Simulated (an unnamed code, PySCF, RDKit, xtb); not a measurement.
# HfH4O4: which of the isomers drawn lies lowest?, part 2 of 2

A sample of isomers of HfH4O4 is drawn. Aim: find which of them has the lowest free energy at 298.15 K, then its properties. The sample is small against all isomers, and the most stable one of this formula need not be in it. One structure proposed beforehand is put among the starts (marked given), to see whether the search confirms or beats it.

xtb, the unnamed code and PySCF; isolated molecules.

### 11 c042 at CCSD(T)/def2-SVP

input.yaml reads:

```yaml
crystal:
  periodic: [false, false, false]
  atoms:
    - {symbol: Hf, position_ang: [0.234105, -0.312475, 0.094884]}
    - {symbol: O, position_ang: [-0.747348, 0.935709, -1.348609]}
    - {symbol: O, position_ang: [2.004001, -0.464388, -0.658971]}
    - {symbol: O, position_ang: [-0.288288, -1.735598, 1.288908]}
    - {symbol: O, position_ang: [-1.039869, 1.288345, 0.742363]}
    - {symbol: H, position_ang: [-0.445003, 1.850695, -1.459451]}
    - {symbol: H, position_ang: [2.932535, -0.488309, -0.877044]}
    - {symbol: H, position_ang: [-0.568048, -2.530598, 1.736159]}
    - {symbol: H, position_ang: [-1.998460, 1.202172, 0.621685]}
basis:
  gaussian: {orbitals: def2-SVP}
scf: {omitted_lower_state_checks: [cluster_reference]}
correlation: {method: ccsd_t, frozen_orbitals: {Hf: 0, H: 0, O: 1}}
magnetization: {spin_polarized: true, initial_magnetization: 2}
```

Started as:

```
$ dft run input.yaml --threads 2 --pin off --max-ram 5220MiB --events-out events.jsonl --progress --plain --runs-dir runs
```

Standard output, cut to the lines that bear on the results:

```text
Warning: RAYON_NUM_THREADS=2 ignored (pool sized by the plan → 2); use --threads N
Functional definition: HF
  name "HF"
[...]
1049 factors; integrals over basis functions are off by at most 1.0e-3 eV
[...]
mean field -9499.75582274 eV, -349.1095873200 hartree, gradient 4.1e-6 eV, S^2 2.035000; 3 other end points of the search recorded, 0 dependent functions left out
4 core orbitals not correlated: weight in the atoms' cores, before any rotation towards them, 1.000 or more for the frozen orbitals, at most 0.000 for the correlated occupied ones
reference -9499.75582274 eV, -349.1095873200 hartree; 21, 19 occupied and 83, 85 virtual orbitals, 1049 factors
second order -26.08243057 eV of doubles, -0.00000000 eV of singles
cycle   1  -25.78171627 eV  change    3.0e-1 eV  update   1.5e-1
[...]
cycle  15  -26.75913091 eV  change   -2.9e-6 eV  update   3.3e-5
perturbative correction -0.71303864 eV, -0.0262036868 hartree
Total energy: -9527.22799230 eV, -350.1191709299 hartree
Checks for a lower state left out: cluster_reference
```

It took 51 s on 2 threads of Intel Xeon 6975P-C (Granite Rapids), shared host; peak memory 1.5 GiB.

### 12 Free energies and the winner

Energies in kcal/mol from c115; G adds the thermal terms to the CCSD(T)/def2-SVP + MP2/def2-TZVPP - MP2/def2-SVP energy.

```tsv
label	SMILES	spin	PBE0-D4/def2-SVP	HF/def2-SVP	MP2/def2-SVP	CCSD(T)/def2-SVP + MP2/def2-TZVPP - MP2/def2-SVP	G	share at equilibrium	T1
c115	[OH][Hf]([OH])([OH])[OH] ‡	singlet	0.0	0.0	0.0	0.0	0.0	100.0 %	0.016
c042	[OH][Hf]([OH])([OH])[OH] ‡	triplet	107.1	110.4	124.1	118.9	118.1	< 0.1 %	0.027
```

‡ marks the bonded skeleton alone, with all bonds drawn single: no Lewis structure was assigned that passes a check against the bond lengths.

Lowest found: c115, `[OH][Hf]([OH])([OH])[OH]` ‡, a singlet of point group Td. Bond lengths: Hf1–O2 1.931 Å, Hf1–O3 1.931 Å, Hf1–O4 1.931 Å, Hf1–O5 1.931 Å, O2–H6 0.953 Å, O3–H7 0.953 Å, O4–H8 0.953 Å, O5–H9 0.953 Å. Angles: O2–Hf1–O3 109.5°, O2–Hf1–O4 109.5°, O2–Hf1–O5 109.5°, O3–Hf1–O4 109.5°, O3–Hf1–O5 109.5°, O4–Hf1–O5 109.5°, Hf1–O2–H6 179.9°, Hf1–O3–H7 179.9°, Hf1–O4–H8 179.9°, Hf1–O5–H9 179.9°.

```xyz
9

Hf   -0.0939   -0.0328    0.0913
O    -0.7311    0.8354   -1.5117
O     1.8234   -0.2418   -0.0086
O    -0.9229   -1.7692    0.2563
O    -0.5449    1.0445    1.6294
H    -1.0456    1.2651   -2.3018
H     2.7693   -0.3446   -0.0595
H    -1.3304   -2.6265    0.3380
H    -0.7686    1.5750    2.3886
```

‡ marks the bonded skeleton alone, with all bonds drawn single: no Lewis structure was assigned that passes a check against the bond lengths.

### 13 Density, orbitals and dipole (PBE0/def2-TZVPD)

input.yaml reads:

```yaml
basis:
  gaussian: {orbitals: def2-TZVPD}
crystal:
  periodic: [false, false, false]
  atoms:
    - {symbol: Hf, position_ang: [-0.093859, -0.032776, 0.091328]}
    - {symbol: O, position_ang: [-0.731088, 0.835422, -1.511745]}
    - {symbol: O, position_ang: [1.823430, -0.241783, -0.008573]}
    - {symbol: O, position_ang: [-0.922863, -1.769217, 0.256255]}
    - {symbol: O, position_ang: [-0.544908, 1.044505, 1.629405]}
    - {symbol: H, position_ang: [-1.045629, 1.265134, -2.301783]}
    - {symbol: H, position_ang: [2.769255, -0.344623, -0.059451]}
    - {symbol: H, position_ang: [-1.330412, -2.626517, 0.338040]}
    - {symbol: H, position_ang: [-0.768618, 1.574972, 2.388554]}
hamiltonian: {xc: pbe0}
output: {forces: true, orbitals: {seedname: orbitals}}
```

Started as:

```
$ dft run input.yaml --threads 2 --pin off --max-ram 5220MiB --events-out events.jsonl --progress --plain --runs-dir runs
```

Standard output, cut to the lines that bear on the results:

```text
Warning: RAYON_NUM_THREADS=2 ignored (pool sized by the plan → 2); use --threads N
Functional definition: PBE0
  name "PBE0"
[...]
1379 factors; their error is unknown
[...]
mean field -9562.01988236 eV, -351.3977493070 hartree, gradient 2.5e-5 eV, S^2 0.000000; 0 other end points of the search recorded, 0 dependent functions left out
[...]
reference -9562.01993697 eV, -351.3977513136 hartree; 24, 24 occupied and 215, 215 virtual orbitals, 1379 factors
Total energy: -9562.01993697 eV, -351.3977513136 hartree
Atom 0 at    -0.093859    -0.032776     0.091328 Å, force    -0.000034     0.000032     0.000031 eV/Å
Atom 1 at    -0.731088     0.835422    -1.511745 Å, force    -0.010910     0.014429    -0.027074 eV/Å
Atom 2 at     1.823430    -0.241783    -0.008573 Å, force     0.032437    -0.003348    -0.001550 eV/Å
Atom 3 at    -0.922863    -1.769217     0.256255 Å, force    -0.014065    -0.029233     0.002529 eV/Å
Atom 4 at    -0.544908     1.044505     1.629405 Å, force    -0.007389     0.018136     0.026070 eV/Å
Atom 5 at    -1.045629     1.265134    -2.301783 Å, force     0.050937    -0.069813     0.128266 eV/Å
Atom 6 at     2.769255    -0.344623    -0.059451 Å, force    -0.153552     0.016830     0.008302 eV/Å
Atom 7 at    -1.330412    -2.626517     0.338040 Å, force     0.066158     0.139146    -0.013411 eV/Å
Atom 8 at    -0.768618     1.574972     2.388554 Å, force     0.036419    -0.086178    -0.123163 eV/Å
Dipole moment:     0.000009     0.000005    -0.000002 e Å
```

Wall time 5.1 s (2 threads of Intel Xeon 6975P-C (Granite Rapids), shared host); peak memory 0.68 GiB.

### 14 Frequencies after a tight-binding relaxation (GFN2-xTB)

start.xyz reads:

```xyz
9
c115
Hf    -0.093859    -0.032776     0.091328
O     -0.731088     0.835422    -1.511745
O      1.823430    -0.241783    -0.008573
O     -0.922863    -1.769217     0.256255
O     -0.544908     1.044505     1.629405
H     -1.045629     1.265134    -2.301783
H      2.769255    -0.344623    -0.059451
H     -1.330412    -2.626517     0.338040
H     -0.768618     1.574972     2.388554
```

Started as:

```
$ xtb start.xyz --gfn 2 --ohess tight
```

Standard output, cut to the lines that bear on the results:

```text
* xtb version 6.7.1
[...]
          :  # basis functions                  30          :
[...]
          :  # electrons                        32          :
[...]
          :  Hamiltonian                  GFN2-xTB          :
[...]
          :  net charge                          0          :
          :  unpaired electrons                  0          :
[...]
   *** convergence criteria satisfied after 24 iterations ***
[...]
   *** GEOMETRY OPTIMIZATION CONVERGED AFTER 48 ITERATIONS ***
[...]
   *** convergence criteria satisfied after 3 iterations ***
[...]
         ::                     SUMMARY                     ::
         :::::::::::::::::::::::::::::::::::::::::::::::::::::
         :: total energy             -19.911745418601 Eh    ::
         :: gradient norm              0.000226036024 Eh/a0 ::
         :: HOMO-LUMO gap              4.889913228425 eV    ::
         ::.................................................::
         :: SCC energy               -20.006817976124 Eh    ::
         :: -> isotropic ES            0.126379675455 Eh    ::
         :: -> anisotropic ES         -0.007953689844 Eh    ::
         :: -> anisotropic XC         -0.001886327920 Eh    ::
         :: -> dispersion             -0.003658303274 Eh    ::
         :: repulsion energy           0.095072557523 Eh    ::
         :: add. restraining           0.000000000000 Eh    ::
         :: total charge              -0.000000000000 e     ::
         :::::::::::::::::::::::::::::::::::::::::::::::::::::
[...]
        16        2.0000           -0.4357230             -11.8566 (HOMO)
        17                         -0.2560204              -6.9667 (LUMO)
[...]
molecular dipole:
                 x           y           z       tot (Debye)
 q only:        0.001       0.001      -0.000
   full:        0.000       0.001      -0.000       0.004
molecular quadrupole (traceless):
[...]
          | TOTAL ENERGY              -19.911745418715 Eh   |
          | TOTAL ENTHALPY            -19.855449213592 Eh   |
          | TOTAL FREE ENERGY         -19.901244502037 Eh   |
          | GRADIENT NORM               0.000226572480 Eh/α |
[...]
```

### 15 Electronic excitations (TD-CAM-B3LYP/def2-SVPD)

An in-house driver calls PySCF's response routines at TD-CAM-B3LYP/def2-SVPD; it has no typed input.

Standard output:

```text
coarse grid: 39448 points
cycle   1  E = -350.8612595857  dE = -1.263e+01  |g| = 1.418e+00  |ddm| = 8.117e+00
cycle   2  E = -350.6311015479  dE =  2.302e-01  |g| = 1.837e+00  |ddm| = 2.410e+00
cycle   3  E = -351.2506466781  dE = -6.195e-01  |g| = 1.679e-01  |ddm| = 1.199e+00
cycle   4  E = -351.2565442725  dE = -5.898e-03  |g| = 3.802e-02  |ddm| = 1.751e-01
cycle   5  E = -351.2569071527  dE = -3.629e-04  |g| = 2.530e-03  |ddm| = 4.803e-02
cycle   6  E = -351.2569089865  dE = -1.834e-06  |g| = 5.407e-04  |ddm| = 3.369e-03
final grid: 81696 points
cycle   7  E = -351.2569413043  dE = -6.121e-08  |g| = 5.891e-04  |ddm| = 2.122e-03
cycle   8  E = -351.2569412498  dE =  5.455e-08  |g| = 8.261e-04  |ddm| = 1.028e-03
cycle   9  E = -351.2569413785  dE = -1.287e-07  |g| = 4.868e-05  |ddm| = 5.313e-04
cycle  10  E = -351.2569413790  dE = -5.712e-10  |g| = 9.610e-06  |ddm| = 6.155e-05
converged SCF energy = -351.2569413790

Static polarisability (au): isotropic 54.764, principal 54.752 54.770 54.771

Singlet excitations
state   eV       nm        f      main configurations
  1   7.4417    166.6   0.00000   H->L 0.75
  2   7.4417    166.6   0.00000   H-1->L 0.79
  3   7.4417    166.6   0.00000   H-2->L 0.74
  4   7.8886    157.2   0.08069   H-3->L 0.29, H-4->L 0.17, H-1->L+2 0.13
  5   7.8886    157.2   0.08067   H-4->L 0.29, H-3->L 0.18, H-1->L+1 0.12
  6   7.8889    157.2   0.08077   H-5->L 0.46, H-2->L+2 0.17, H->L+1 0.17
  7   8.0270    154.5   0.00000   H->L+1 0.22, H-2->L+2 0.22, H-6->L 0.21
  8   8.0275    154.4   0.00000   H-1->L+3 0.32, H-7->L 0.21, H-2->L+1 0.08

Triplet excitations (Tamm-Dancoff, eV): 7.2072 7.2073 7.2073
```

The roots found:

```tsv
excited state	energy (eV)	strength
1	7.442	0.0000
2	7.442	0.0000
3	7.442	0.0000
4	7.889	0.0807
5	7.889	0.0807
6	7.889	0.0808
7	8.027	0.0000
8	8.027	0.0000
```

### 16 The cation at the same geometry (PBE0/def2-TZVPD)

Edit input.yaml of step 13 so:

```diff
@@ -1,3 +1 @@
-basis:
-  gaussian: {orbitals: def2-TZVPD}
 crystal:
@@ -14,3 +12,6 @@
     - {symbol: H, position_ang: [-0.768618, 1.574972, 2.388554]}
+basis:
+  gaussian: {orbitals: def2-TZVPD}
+total_charge: 1
+magnetization: {spin_polarized: true, initial_magnetization: 1}
 hamiltonian: {xc: pbe0}
-output: {forces: true, orbitals: {seedname: orbitals}}
```

Started as:

```
$ dft run input.yaml --threads 2 --pin off --max-ram 5220MiB --events-out events.jsonl --progress --plain --runs-dir runs
```

Standard output:

```text
Warning: RAYON_NUM_THREADS=2 ignored (pool sized by the plan → 2); use --threads N
Functional definition: PBE0
  name "PBE0"
  parameter a = 0.25
  parameter kappa = 0.804
  parameter beta = 0.06672455060314922
  exchange = (1 - a)*pbe_x(kappa = kappa, mu = beta*pi^2/3) + a*exact_x
  correlation = pbe_c(beta = beta)
1379 factors; their error is unknown
mean field evaluation 1: about -9526.0986 eV, gradient 9.0e1 eV
mean field evaluation 2: about -9461.2471 eV, gradient 1.6e2 eV
mean field evaluation 4: about -9547.0336 eV, gradient 3.4e1 eV
mean field evaluation 8: about -9551.4852 eV, gradient 9.5e-1 eV
mean field evaluation 16: about -9551.5257 eV, gradient 6.6e-2 eV
mean field evaluation 32: about -9551.5281 eV, gradient 1.3e-5 eV
mean field evaluation 64: about -9551.4016 eV, gradient 1.1e0 eV
mean field -9551.52813413 eV, -351.0121846708 hartree, gradient 3.2e-6 eV, S^2 0.767770; 6 other end points of the search recorded, 0 dependent functions left out
reference -9551.52818694 eV, -351.0121866117 hartree; 24, 23 occupied and 215, 216 virtual orbitals, 1379 factors
Total energy: -9551.52818694 eV, -351.0121866117 hartree
```

It took 31 s on 2 threads of Intel Xeon 6975P-C (Granite Rapids), shared host; peak memory 1.1 GiB.

Difference from the parent: 10.49 eV.

### 17 The anion at the same geometry (PBE0/def2-TZVPD)

Edit input.yaml of step 16 so:

```diff
@@ -14,4 +14,5 @@
   gaussian: {orbitals: def2-TZVPD}
-total_charge: 1
+total_charge: -1
 magnetization: {spin_polarized: true, initial_magnetization: 1}
-hamiltonian: {xc: pbe0}
+hamiltonian: {xc: {name: PBE0}}
+scf: {lower_state_search: off}
```

Started as:

```
$ dft run input.yaml --threads 2 --pin off --max-ram 5220MiB --events-out events.jsonl --progress --plain --runs-dir runs
```

Standard output, cut to the lines that bear on the results:

```text
Warning: RAYON_NUM_THREADS=2 ignored (pool sized by the plan → 2); use --threads N
Functional definition: PBE0
  name "PBE0"
[...]
1379 factors; their error is unknown
[...]
mean field -9561.33985845 eV, -351.3727588890 hartree, gradient 6.2e-6 eV, S^2 0.750279; 0 other end points of the search recorded, 0 dependent functions left out
reference -9561.33989392 eV, -351.3727601926 hartree; 25, 24 occupied and 214, 215 virtual orbitals, 1379 factors
Total energy: -9561.33989392 eV, -351.3727601926 hartree
Checks for a lower state left out: stability, starts, cluster_reference, orbital_swaps, neighbouring_geometries, increment
```

Run time: 5.4 s. Hardware: 2 threads of Intel Xeon 6975P-C (Granite Rapids), shared host; peak memory 0.74 GiB.

Parent less the species with the added electron: -0.68 eV. The extra electron isn't bound at this geometry, so the number measures the basis, not the molecule.

### 18 The triplet at the same geometry (PBE0/def2-TZVPD)

input.yaml reads:

```yaml
crystal:
  periodic: [false, false, false]
  atoms:
    - symbol: Hf
      position_ang: [-0.093859, -0.032776, 0.091328]
    - symbol: O
      position_ang: [-0.731088, 0.835422, -1.511745]
    - symbol: O
      position_ang: [1.823430, -0.241783, -0.008573]
    - symbol: O
      position_ang: [-0.922863, -1.769217, 0.256255]
    - symbol: O
      position_ang: [-0.544908, 1.044505, 1.629405]
    - symbol: H
      position_ang: [-1.045629, 1.265134, -2.301783]
    - symbol: H
      position_ang: [2.769255, -0.344623, -0.059451]
    - symbol: H
      position_ang: [-1.330412, -2.626517, 0.338040]
    - symbol: H
      position_ang: [-0.768618, 1.574972, 2.388554]
basis:
  gaussian: {orbitals: def2-TZVPD}
total_charge: 0
magnetization: {spin_polarized: true, initial_magnetization: 2}
hamiltonian: {xc: {name: PBE0}}
```

Started as:

```
$ dft run input.yaml --threads 2 --pin off --max-ram 5220MiB --events-out events.jsonl --progress --plain --runs-dir runs
```

Standard output, cut to the lines that bear on the results:

```text
Warning: RAYON_NUM_THREADS=2 ignored (pool sized by the plan → 2); use --threads N
Functional definition: PBE0
  name "PBE0"
[...]
1379 factors; their error is unknown
[...]
mean field -9554.94203410 eV, -351.1376431809 hartree, gradient 2.0e-6 eV, S^2 2.015439; 20 other end points of the search recorded, 0 dependent functions left out
reference -9554.94207779 eV, -351.1376447865 hartree; 25, 23 occupied and 214, 216 virtual orbitals, 1379 factors
Total energy: -9554.94207779 eV, -351.1376447865 hartree
```

Wall time 4 min (2 threads of Intel Xeon 6975P-C (Granite Rapids), shared host); peak memory 1.3 GiB.

It lies 7.08 eV above the singlet.

### 19 Outcome

The summary covers parts 1 to 2.

```
                                                   quantity                                                                   value
                                     lowest structure found                                 [OH][Hf]([OH])([OH])[OH] ‡, singlet, Td
                                              next finalist         [OH][Hf]([OH])([OH])[OH] ‡, triplet, 118.1 kcal/mol higher in G
                  share at equilibrium, among the finalists                                                                 100.0 %
                                                     funnel  10 starts, 4 minima at GFN2-xTB, 4 screening runs, 3 relaxed, 2 ranked
harmonic wavenumbers, lowest and highest (PBE0-D4/def2-SVP)                                                       162 and 4070 cm⁻¹
                        rotational constants, same geometry                                            0.0929, 0.0929, 0.09287 cm⁻¹
                            dipole moment (PBE0/def2-TZVPD)                                                                  0.00 D
                              HOMO energy (PBE0/def2-TZVPD)                                                                -8.56 eV
                              LUMO energy (PBE0/def2-TZVPD)                                                                -0.27 eV
                            HOMO–LUMO gap (PBE0/def2-TZVPD)                                                                 8.30 eV
                 lowest excitation (TD-CAM-B3LYP/def2-SVPD)                                                     7.44 eV (f = 0.000)
        lowest triplet excitation, same level, Tamm-Dancoff                                                                 7.21 eV
                                 vertical ionisation energy                                                                10.49 eV
                                 vertical electron affinity                      -0.68 eV (unbound: the value depends on the basis)
                              vertical triplet less singlet                                                                +7.08 eV
```

In words: The lowest structure found is `[OH][Hf]([OH])([OH])[OH]` ‡. Among the finalists first place is clear (118.1 kcal/mol); structures outside the list aren't covered. Spin-orbit coupling, which matters for elements this heavy, is left out. The structure proposed beforehand is the winner. Lowest found is not proven lowest: the search is finite, and each finalist counts with one conformer. Only 1 drawn pattern was tried, so whole families of isomers are missing, and the result ranks this sample alone.

‡ marks the bonded skeleton alone, with all bonds drawn single: no Lewis structure was assigned that passes a check against the bond lengths.
